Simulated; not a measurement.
# InBi: how the settings move a single-point run

Question: which choices in the input matter for InBi? The cell is built on a prototype (h-MgO type) and needn't be the phase found in nature.

Computed with an electronic-structure code (reference: DFT, r2SCAN, plane waves, PAW, unless a step's input says otherwise).

3 further runs of the same task are left out: 1 for a known fault of the program, 2 that didn't finish.

## (1) The starting structure

Symmetry: P6_3/mmc, No. 194, hexagonal system. The conventional cell has a = 5.206 Å, b = 5.206 Å, c = 6.311 Å, α = 90.00°, β = 90.00°, γ = 120.00°. Around In (site symmetry -6m2) lie 5 Bi at 3.01 to 3.16 Å. Bi (site symmetry -6m2) has 5 In at 3.01 to 3.16 Å as nearest neighbours.

Coordinates:

```cif
data_structure
_symmetry_space_group_name_H-M 'P 1'
_symmetry_Int_Tables_number 1
_cell_length_a 5.2058
_cell_length_b 5.2058
_cell_length_c 6.3110
_cell_angle_alpha 90.000
_cell_angle_beta 90.000
_cell_angle_gamma 120.000
_cell_volume 148.12
loop_
_atom_site_label
_atom_site_type_symbol
_atom_site_fract_x
_atom_site_fract_y
_atom_site_fract_z
_atom_site_occupancy
In1 In 0.33333 0.66667 0.25000 1
In2 In 0.66667 0.33333 0.75000 1
Bi1 Bi 0.66667 0.33333 0.25000 1
Bi2 Bi 0.33333 0.66667 0.75000 1
```

## (2) The reference run

input.yaml

```yaml
crystal:
  lattice:
    - [5.2058142202, 0.0, 0.0]
    - [-2.6029071101, 4.508367362, 0.0]
    - [0.0, 0.0, 6.3110042863]
  atoms:
    - { symbol: In, position: [0.3333333333, 0.6666666667, 0.25] }
    - { symbol: In, position: [0.6666666667, 0.3333333333, 0.75] }
    - { symbol: Bi, position: [0.6666666667, 0.3333333333, 0.25] }
    - { symbol: Bi, position: [0.3333333333, 0.6666666667, 0.75] }
kpoints:
  mp_grid: { grid: [6, 6, 4] }
hamiltonian:
  xc: r2scan
scf:
  occupations: { method: fermi_dirac, width: 0.02 }
  n_extra_bands: 5
output:
  forces: true
  stress: true
  eigenvalues: true
```

On the command line:

```sh
> dft run input.yaml --threads 4 --pin off --max-ram 3686MiB --backend cpu --events-out ev --progress --plain --runs-dir out
```

Output (excerpt; [...] marks lines left out):

```text
Warning: RAYON_NUM_THREADS=4 ignored (pool sized by the plan → 4); use --threads N
scf.n_extra_bands = 5 over 28 filled bands (N_el = 56.0): the run solves 33 bands
[...]
Pseudopotentials: kind: paw
Pseudopotential: In, paw, valence charge 13, recommended cutoff 500 eV (meta_gga), In.paw
Pseudopotential: Bi, paw, valence charge 15, recommended cutoff 500 eV (meta_gga), Bi.paw
Functional definition: r2SCAN
[...]
Crystal: 4 atoms, lattice volume = 148.118 Å³
Basis set: ecut = 500 eV, 3767 PW (Γ), exchange–correlation on 160×160×192 points (64 copies of the dense FFT grid, shifted against one another)
Bands: 33, of which v1, the nominal top of the filled ones, is band 28 counted from 1 (27 counted from 0)
Symmetry: 24 space group operations
Space group: P63/mmc (ITA 194), of the structure as read, at distance tolerance 5.3e-5 Å
k-points: 21 of 144
[...]
SCF iter   1: F=—  HF=-36045.323479 eV  |F-HF|=—  |Δ(HF+E_count)|=         —  Δρ=5.11e-3  dr2=2.42e-2  dr2_τ=5.67e-3  ethr=1.77e-3  ⟨swp⟩=7.3  Hψ=2893  notcnv=0
[...]
SCF iter   8: F=-36045.346310 eV  HF=-36045.346310 eV  |F-HF|=3.27e-9  |Δ(HF+E_count)|=   7.31e-8  Δρ=1.60e-6  dr2=2.90e-9  dr2_τ=7.10e-11  ethr=1.79e-10  ⟨swp⟩=8.0  Hψ=2916  notcnv=0
[...]
SCF converged after 8 iterations
Free energy (F): -36045.346310 eV
[...]
E sigma→0 (E₀):  -36045.343802 eV
Entropy (-TS):   -0.005016 eV (-1.254 meV/atom)
Fermi energy:    7.306213 eV
[...]
--- Forces (eV/Å), atoms counted from 1 ---
  atom   1  In     0.00000000     0.00000000     0.00000000
  atom   2  In    -0.00000000    -0.00000000     0.00000000
  atom   3  Bi    -0.00000000     0.00000000     0.00000000
  atom   4  Bi     0.00000000    -0.00000000     0.00000000
[...]
--- Stress (GPa, compression-positive) ---
       -0.046017       0.000000       0.000000
        0.000000      -0.046017       0.000000
        0.000000       0.000000       0.007145
  P = ⅓ Tr σ = -0.0283 GPa (-0.283 kbar)
--- Band table (eV; the first three rows and the last of 21) ---
[...]
```

Run time: 4.6 s. Hardware: 4 threads of an Arm CPU, shared host; peak memory 0.82 GiB.

## (3) Changed: dispersion d4

Edit input.yaml of step 2 so:

```diff
@@ -14,2 +14,3 @@
   xc: r2scan
+  dispersion: d4
 scf:
```

On the command line:

```sh
> dft run input.yaml --threads 4 --pin off --max-ram 3686MiB --backend cpu --events-out ev --progress --plain --runs-dir out
```

Output (excerpt; [...] marks lines left out):

```text
Warning: RAYON_NUM_THREADS=4 ignored (pool sized by the plan → 4); use --threads N
scf.n_extra_bands = 5 over 28 filled bands (N_el = 56.0): the run solves 33 bands
[...]
Pseudopotentials: kind: paw
Pseudopotential: In, paw, valence charge 13, recommended cutoff 500 eV (meta_gga), In.paw
Pseudopotential: Bi, paw, valence charge 15, recommended cutoff 500 eV (meta_gga), Bi.paw
Functional definition: r2SCAN
[...]
Crystal: 4 atoms, lattice volume = 148.118 Å³
Basis set: ecut = 500 eV, 3767 PW (Γ), exchange–correlation on 160×160×192 points (64 copies of the dense FFT grid, shifted against one another)
Bands: 33, of which v1, the nominal top of the filled ones, is band 28 counted from 1 (27 counted from 0)
Symmetry: 24 space group operations
Space group: P63/mmc (ITA 194), of the structure as read, at distance tolerance 5.3e-5 Å
k-points: 21 of 144
[...]
SCF iter   1: F=—  HF=-36045.782502 eV  |F-HF|=—  |Δ(HF+E_count)|=         —  Δρ=5.11e-3  dr2=2.42e-2  dr2_τ=5.67e-3  ethr=1.77e-3  ⟨swp⟩=7.3  Hψ=2893  notcnv=0
[...]
SCF iter   8: F=-36045.805333 eV  HF=-36045.805333 eV  |F-HF|=3.27e-9  |Δ(HF+E_count)|=   7.31e-8  Δρ=1.60e-6  dr2=2.90e-9  dr2_τ=7.10e-11  ethr=1.79e-10  ⟨swp⟩=8.0  Hψ=2916  notcnv=0
[...]
SCF converged after 8 iterations
Free energy (F): -36045.805333 eV
[...]
E sigma→0 (E₀):  -36045.802825 eV
Entropy (-TS):   -0.005016 eV (-1.254 meV/atom)
Fermi energy:    7.306213 eV
[...]
--- Forces (eV/Å), atoms counted from 1 ---
  atom   1  In     0.00000000     0.00000000     0.00000000
  atom   2  In    -0.00000000    -0.00000000     0.00000000
  atom   3  Bi    -0.00000000     0.00000000     0.00000000
  atom   4  Bi     0.00000000    -0.00000000     0.00000000
[...]
--- Stress (GPa, compression-positive) ---
       -0.520529       0.000000       0.000000
        0.000000      -0.520529       0.000000
        0.000000       0.000000      -0.468358
  P = ⅓ Tr σ = -0.5031 GPa (-5.031 kbar)
--- Band table (eV; the first three rows and the last of 21) ---
[...]
```

It took 5.4 s on 4 threads of an Arm CPU, shared host; peak memory 0.82 GiB.

The energy moves by -114.8 meV/atom, nearly all of it the dispersion term itself (-114.8 meV/atom); that offset belongs to the model and is no gain or loss of stability; the pressure goes from 0.0 to -0.5 GPa.

## (4) Variant: ecutwfc 300

Edit input.yaml of step 2 so:

```diff
@@ -21 +21,3 @@
   eigenvalues: true
+basis:
+  ecutwfc: 300
```

On the command line:

```sh
> dft run input.yaml --threads 4 --pin off --max-ram 3686MiB --backend cpu --events-out ev --progress --plain --runs-dir out
```

Output (excerpt; [...] marks lines left out):

```text
Warning: basis.ecutwfc = 300 eV is below the records' recommended 500 eV, and the density's cutoff is lower with it unless basis.ecutrho_ratio is high enough to keep the records' density cutoff: compare with a run at a higher cutoff
Warning: RAYON_NUM_THREADS=4 ignored (pool sized by the plan → 4); use --threads N
scf.n_extra_bands = 5 over 28 filled bands (N_el = 56.0): the run solves 33 bands
[...]
Pseudopotentials: kind: paw
Pseudopotential: In, paw, valence charge 13, recommended cutoff 500 eV (meta_gga), In.paw
Pseudopotential: Bi, paw, valence charge 15, recommended cutoff 500 eV (meta_gga), Bi.paw
Functional definition: r2SCAN
[...]
Crystal: 4 atoms, lattice volume = 148.118 Å³
Basis set: ecut = 300 eV, 1751 PW (Γ), exchange–correlation on 120×120×144 points (64 copies of the dense FFT grid, shifted against one another)
Bands: 33, of which v1, the nominal top of the filled ones, is band 28 counted from 1 (27 counted from 0)
Symmetry: 24 space group operations
Space group: P63/mmc (ITA 194), of the structure as read, at distance tolerance 5.3e-5 Å
k-points: 21 of 144
[...]
SCF iter   1: F=—  HF=-36044.964713 eV  |F-HF|=—  |Δ(HF+E_count)|=         —  Δρ=3.70e-3  dr2=1.50e-2  dr2_τ=1.06e-2  ethr=1.77e-3  ⟨swp⟩=7.3  Hψ=2793  notcnv=0
[...]
SCF iter   7: F=-36044.995768 eV  HF=-36044.995768 eV  |F-HF|=3.71e-10  |Δ(HF+E_count)|=   1.33e-7  Δρ=6.50e-6  dr2=4.38e-8  dr2_τ=6.61e-10  ethr=1.79e-10  ⟨swp⟩=7.9  Hψ=3224  notcnv=0
[...]
SCF converged after 7 iterations
Free energy (F): -36044.995768 eV
[...]
E sigma→0 (E₀):  -36044.993271 eV
Entropy (-TS):   -0.004992 eV (-1.248 meV/atom)
Fermi energy:    7.316830 eV
[...]
--- Forces (eV/Å), atoms counted from 1 ---
  atom   1  In     0.00000000    -0.00000000     0.00000000
  atom   2  In     0.00000000     0.00000000     0.00000000
  atom   3  Bi     0.00000000     0.00000000     0.00000000
  atom   4  Bi     0.00000000    -0.00000000     0.00000000
[...]
--- Stress (GPa, compression-positive) ---
        0.001870      -0.000000       0.000000
        0.000000       0.001870       0.000000
        0.000000       0.000000      -0.008081
  P = ⅓ Tr σ = -0.0014 GPa (-0.014 kbar)
--- Band table (eV; the first three rows and the last of 21) ---
[...]
```

It took 3.4 s on 4 threads of an Arm CPU, shared host; peak memory 0.54 GiB.

Changing the cutoff moves the energy by +87.6 meV/atom. The lower cutoff gives the higher energy: the smaller basis describes the state less well. The log warns that the cutoff is under what these potentials recommend, so the shift is basis error.

## (5) Changed: mixing.beta 0.05

Edit input.yaml of step 2 so:

```diff
@@ -17,2 +17,4 @@
   n_extra_bands: 5
+  mixing: { beta: 0.05 }
+  max_iter: 63
 output:
```

On the command line:

```sh
> dft run input.yaml --threads 4 --pin off --max-ram 3686MiB --backend cpu --events-out ev --progress --plain --runs-dir out
```

Output (excerpt; [...] marks lines left out):

```text
Warning: RAYON_NUM_THREADS=4 ignored (pool sized by the plan → 4); use --threads N
scf.n_extra_bands = 5 over 28 filled bands (N_el = 56.0): the run solves 33 bands
[...]
Pseudopotentials: kind: paw
Pseudopotential: In, paw, valence charge 13, recommended cutoff 500 eV (meta_gga), In.paw
Pseudopotential: Bi, paw, valence charge 15, recommended cutoff 500 eV (meta_gga), Bi.paw
Functional definition: r2SCAN
[...]
Crystal: 4 atoms, lattice volume = 148.118 Å³
Basis set: ecut = 500 eV, 3767 PW (Γ), exchange–correlation on 160×160×192 points (64 copies of the dense FFT grid, shifted against one another)
Bands: 33, of which v1, the nominal top of the filled ones, is band 28 counted from 1 (27 counted from 0)
Symmetry: 24 space group operations
Space group: P63/mmc (ITA 194), of the structure as read, at distance tolerance 5.3e-5 Å
k-points: 21 of 144
[...]
SCF iter   1: F=—  HF=-36045.323479 eV  |F-HF|=—  |Δ(HF+E_count)|=         —  Δρ=5.11e-3  dr2=2.42e-2  dr2_τ=5.67e-3  ethr=1.77e-3  ⟨swp⟩=7.3  Hψ=2893  notcnv=0
[...]
SCF iter   9: F=-36045.346310 eV  HF=-36045.346310 eV  |F-HF|=5.52e-8  |Δ(HF+E_count)|=   7.61e-7  Δρ=5.28e-6  dr2=4.81e-8  dr2_τ=9.30e-10  ethr=1.79e-10  ⟨swp⟩=6.5  Hψ=3162  notcnv=0
[...]
SCF converged after 9 iterations
Free energy (F): -36045.346310 eV
[...]
E sigma→0 (E₀):  -36045.343803 eV
Entropy (-TS):   -0.005015 eV (-1.254 meV/atom)
Fermi energy:    7.306282 eV
[...]
--- Forces (eV/Å), atoms counted from 1 ---
  atom   1  In    -0.00000000     0.00000000     0.00000000
  atom   2  In    -0.00000000     0.00000000     0.00000000
  atom   3  Bi     0.00000000    -0.00000000     0.00000000
  atom   4  Bi     0.00000000     0.00000000     0.00000000
[...]
--- Stress (GPa, compression-positive) ---
       -0.046114       0.000000       0.000000
       -0.000000      -0.046114       0.000000
        0.000000       0.000000       0.007016
  P = ⅓ Tr σ = -0.0284 GPa (-0.284 kbar)
--- Band table (eV; the first three rows and the last of 21) ---
[...]
```

Wall time 4.8 s (4 threads of an Arm CPU, shared host); peak memory 0.82 GiB.

Same state: the changed mixing leaves the energy within 0.5 meV/atom. Cost: 9 SCF cycles against 8.

## (6) The same system, input altered

Edit input.yaml of step 2 so:

```diff
@@ -17,2 +17,4 @@
   n_extra_bands: 5
+  convergence: { dr2_threshold: 0.0001 }
+  max_iter: 93
 output:
```

On the command line:

```sh
> dft run input.yaml --threads 4 --pin off --max-ram 3686MiB --backend cpu --events-out ev --progress --plain --runs-dir out
```

Output (excerpt; [...] marks lines left out):

```text
Warning: scf.convergence.dr2_threshold = 1e-4 eV is looser than this run's default, which is 1e-7 eV or tighter. The error in the forces grows as the threshold's square root, so leave the key out unless less accurate forces are enough
Warning: output.stress: scf.convergence.dr2_threshold = 1e-4 eV is looser than the 4e-10 eV advised for a printed stress (1e-10 eV for each atom of the cell: 4). What an SCF threshold leaves in a stress goes as its square root, and in the free energy as the threshold itself, and one [...]
Warning: RAYON_NUM_THREADS=4 ignored (pool sized by the plan → 4); use --threads N
scf.n_extra_bands = 5 over 28 filled bands (N_el = 56.0): the run solves 33 bands
[...]
Pseudopotentials: kind: paw
Pseudopotential: In, paw, valence charge 13, recommended cutoff 500 eV (meta_gga), In.paw
Pseudopotential: Bi, paw, valence charge 15, recommended cutoff 500 eV (meta_gga), Bi.paw
Functional definition: r2SCAN
[...]
Crystal: 4 atoms, lattice volume = 148.118 Å³
Basis set: ecut = 500 eV, 3767 PW (Γ), exchange–correlation on 160×160×192 points (64 copies of the dense FFT grid, shifted against one another)
Bands: 33, of which v1, the nominal top of the filled ones, is band 28 counted from 1 (27 counted from 0)
Symmetry: 24 space group operations
Space group: P63/mmc (ITA 194), of the structure as read, at distance tolerance 5.3e-5 Å
k-points: 21 of 144
[...]
SCF iter   1: F=—  HF=-36045.323479 eV  |F-HF|=—  |Δ(HF+E_count)|=         —  Δρ=5.11e-3  dr2=2.42e-2  dr2_τ=5.67e-3  ethr=1.77e-3  ⟨swp⟩=7.3  Hψ=2893  notcnv=0
[...]
SCF iter   6: F=-36045.346310 eV  HF=-36045.346309 eV  |F-HF|=7.23e-8  |Δ(HF+E_count)|=   3.60e-6  Δρ=2.67e-5  dr2=1.16e-6  dr2_τ=2.14e-8  ethr=1.13e-8  ⟨swp⟩=5.5  Hψ=2842  notcnv=0
[...]
SCF converged after 6 iterations
Free energy (F): -36045.346310 eV
[...]
E sigma→0 (E₀):  -36045.343801 eV
Entropy (-TS):   -0.005018 eV (-1.255 meV/atom)
Fermi energy:    7.306016 eV
[...]
--- Forces (eV/Å), atoms counted from 1 ---
  atom   1  In     0.00000000     0.00000000     0.00000000
  atom   2  In    -0.00000000     0.00000000     0.00000000
  atom   3  Bi     0.00000000    -0.00000000     0.00000000
  atom   4  Bi     0.00000000    -0.00000000     0.00000000
[...]
--- Stress (GPa, compression-positive) ---
       -0.046243       0.000000       0.000000
        0.000000      -0.046243       0.000000
        0.000000       0.000000       0.005902
  P = ⅓ Tr σ = -0.0289 GPa (-0.289 kbar)
--- Band table (eV; the first three rows and the last of 21) ---
[...]
```

Wall time 4.3 s (4 threads of an Arm CPU, shared host); peak memory 0.81 GiB.

## (7) Can this result be trusted?

This run ends as converged, with warnings (force scf threshold loose, stress scf threshold loose). Its log warns: «scf.convergence.dr2_threshold = 1e-4 eV is looser than this run's default, which is 1e-7 eV or tighter. The error in the forces grows as the threshold's square root ...»

The suspect setting: scf.convergence.dr2_threshold is 0.0001. The threshold is looser than the default, so the loop may stop short of self-consistency.

To undo it: delete scf.convergence.dr2_threshold (the default then holds).

Same state: the changed convergence setting leaves the energy within 0.5 meV/atom. Cost: 6 SCF cycles against 8.

## (8) Changing settings: occupations.method cold, occupations.width 0.001

Edit input.yaml of step 2 so:

```diff
@@ -15,3 +15,3 @@
 scf:
-  occupations: { method: fermi_dirac, width: 0.02 }
+  occupations: { method: cold, width: 0.001 }
   n_extra_bands: 5
```

On the command line:

```sh
> dft run input.yaml --threads 4 --pin off --max-ram 3686MiB --backend cpu --events-out ev --progress --plain --runs-dir out
```

Output (excerpt; [...] marks lines left out):

```text
Warning: RAYON_NUM_THREADS=4 ignored (pool sized by the plan → 4); use --threads N
scf.n_extra_bands = 5 over 28 filled bands (N_el = 56.0): the run solves 33 bands
[...]
Pseudopotentials: kind: paw
Pseudopotential: In, paw, valence charge 13, recommended cutoff 500 eV (meta_gga), In.paw
Pseudopotential: Bi, paw, valence charge 15, recommended cutoff 500 eV (meta_gga), Bi.paw
Functional definition: r2SCAN
[...]
Crystal: 4 atoms, lattice volume = 148.118 Å³
Basis set: ecut = 500 eV, 3767 PW (Γ), exchange–correlation on 160×160×192 points (64 copies of the dense FFT grid, shifted against one another)
Bands: 33, of which v1, the nominal top of the filled ones, is band 28 counted from 1 (27 counted from 0)
Symmetry: 24 space group operations
Space group: P63/mmc (ITA 194), of the structure as read, at distance tolerance 5.3e-5 Å
k-points: 21 of 144
[...]
SCF converged after 21 iterations
Stability not checked: this state was not tested for a lower state beside it, because cold or Methfessel-Paxton smearing, or corrected tetrahedra, fill the levels in a way that the test cannot read (fill_not_monotonic; see scf.lower_state_search)
Free energy (F): -36045.342794 eV
[...]
E sigma→0 (E₀):  -36045.342789 eV
Entropy (-TS):   -0.000015 eV (-0.004 meV/atom)
Fermi energy:    7.308306 eV
[...]
--- Forces (eV/Å), atoms counted from 1 ---
  atom   1  In    -0.00000000     0.00000000     0.00000000
  atom   2  In    -0.00000000     0.00000000     0.00000000
  atom   3  Bi    -0.00000000     0.00000000     0.00000000
  atom   4  Bi    -0.00000000    -0.00000000     0.00000000
[...]
--- Stress (GPa, compression-positive) ---
       -0.062299      -0.000000       0.000000
        0.000000      -0.062299       0.000000
        0.000000       0.000000      -0.007926
  P = ⅓ Tr σ = -0.0442 GPa (-0.442 kbar)
--- Band table (eV; the first three rows and the last of 21) ---
[...]
```

Wall time 10 s (4 threads of an Arm CPU, shared host); peak memory 0.82 GiB.

Changing the smearing leaves the energy as it was (+0.3 meV/atom). Cost: 21 SCF cycles against 8, 10 s against 4.6 s.

## (9) Changing settings: occupations.width 0.2

Edit input.yaml of step 2 so:

```diff
@@ -15,3 +15,3 @@
 scf:
-  occupations: { method: fermi_dirac, width: 0.02 }
+  occupations: { method: fermi_dirac, width: 0.2 }
   n_extra_bands: 5
```

On the command line:

```sh
> dft run input.yaml --threads 4 --pin off --max-ram 3686MiB --backend cpu --events-out ev --progress --plain --runs-dir out
```

Output (excerpt; [...] marks lines left out):

```text
Warning: RAYON_NUM_THREADS=4 ignored (pool sized by the plan → 4); use --threads N
scf.n_extra_bands = 5 over 28 filled bands (N_el = 56.0): the run solves 33 bands
[...]
Pseudopotentials: kind: paw
Pseudopotential: In, paw, valence charge 13, recommended cutoff 500 eV (meta_gga), In.paw
Pseudopotential: Bi, paw, valence charge 15, recommended cutoff 500 eV (meta_gga), Bi.paw
Functional definition: r2SCAN
[...]
Crystal: 4 atoms, lattice volume = 148.118 Å³
Basis set: ecut = 500 eV, 3767 PW (Γ), exchange–correlation on 160×160×192 points (64 copies of the dense FFT grid, shifted against one another)
Bands: 33, of which v1, the nominal top of the filled ones, is band 28 counted from 1 (27 counted from 0)
Symmetry: 24 space group operations
Space group: P63/mmc (ITA 194), of the structure as read, at distance tolerance 5.3e-5 Å
k-points: 21 of 144
[...]
SCF iter   1: F=—  HF=-36045.473784 eV  |F-HF|=—  |Δ(HF+E_count)|=         —  Δρ=5.11e-3  dr2=2.46e-2  dr2_τ=5.64e-3  ethr=1.77e-3  ⟨swp⟩=6.4  Hψ=2729  notcnv=0
[...]
SCF iter   6: F=-36045.497125 eV  HF=-36045.497125 eV  |F-HF|=7.63e-8  |Δ(HF+E_count)|=   2.67e-7  Δρ=7.01e-6  dr2=4.27e-8  dr2_τ=2.55e-9  ethr=1.79e-10  ⟨swp⟩=6.1  Hψ=4000  notcnv=0
[...]
SCF converged after 6 iterations
Free energy (F): -36045.497125 eV
[...]
E sigma→0 (E₀):  -36045.348251 eV
Entropy (-TS):   -0.297748 eV (-74.437 meV/atom)
Fermi energy:    7.260454 eV
[...]
--- Forces (eV/Å), atoms counted from 1 ---
  atom   1  In     0.00000000     0.00000000     0.00000000
  atom   2  In     0.00000000    -0.00000000     0.00000000
  atom   3  Bi    -0.00000000    -0.00000000     0.00000000
  atom   4  Bi    -0.00000000     0.00000000     0.00000000
[...]
--- Stress (GPa, compression-positive) ---
        0.229028      -0.000000       0.000000
        0.000000       0.229028       0.000000
        0.000000       0.000000       0.032367
  P = ⅓ Tr σ = 0.1635 GPa (1.635 kbar)
--- Band table (eV; the first three rows and the last of 21) ---
[...]
```

Run time: 4.2 s. Hardware: 4 threads of an Arm CPU, shared host; peak memory 0.81 GiB.

Changing the smearing moves the energy by -1.1 meV/atom (σ→0 values). Cost: 6 SCF cycles against 8.

## (10) All runs together

```tsv
run	ending	energy change	pressure (GPa)	gap (eV)	force (eV/Å)	cycles	time
reference	converged	0	0.0	0.00	0.00	8	4.6 s
1: dispersion d4	converged	-114.8 meV/atom (offset of the dispersion model)	-0.5	0.00	0.00	8	5.4 s
2: ecutwfc 300	converged	+87.6 meV/atom	0.0	0.00	0.00	7	3.4 s
3: mixing.beta 0.05	converged	0.0 meV/atom	0.0	0.00	0.00	9	4.8 s
4: dr2_threshold 0.0001	converged	0.0 meV/atom	0.0	0.00	0.00	6	4.3 s
5: occupations.method cold, occupations.width 0.001	converged	+0.3 meV/atom (σ→0)	0.0	0.00	0.00	21	10 s
6: occupations.width 0.2	converged	-1.1 meV/atom (σ→0)	0.2	0.00	0.00	6	4.2 s
```

Residual by cycle in the longest SCF loop of each run; runs are numbered as in the table. The quantity is the density residual dr2, in eV.

```tsv
cycle	reference	run 1	run 2	run 3	run 4	run 5	run 6
1	0.0242	0.0242	0.015	0.0242	0.0242	0.0229	0.0246
3	0.00127	0.00127	8.7e-4	0.00357	0.00127	0.00721	6.2e-4
5	6.3e-6	6.3e-6	6.7e-6	1.4e-4	6.3e-6	0.00429	1.9e-6
6	1.2e-6	1.2e-6	4.3e-7	2.4e-5	1.2e-6	0.00348	4.3e-8
8	2.9e-9	2.9e-9	-	8.0e-7	-	0.00125	-
10	-	-	-	-	-	1.1e-4	-
12	-	-	-	-	-	2.2e-5	-
14	-	-	-	-	-	4.7e-6	-
16	-	-	-	-	-	7.7e-7	-
17	-	-	-	-	-	4.1e-7	-
19	-	-	-	-	-	1.9e-7	-
21	-	-	-	-	-	5.8e-8	-
```

What this shows: Run 2 ran under the cutoff that the potentials recommend, as the log warns, so basis error is mixed into its values, and swamps them where the cutoff is far short. Of the variants the dearest is «occupations.method cold, occupations.width 0.001» (10 s), the cheapest «ecutwfc 300» (3.4 s), on a shared host.
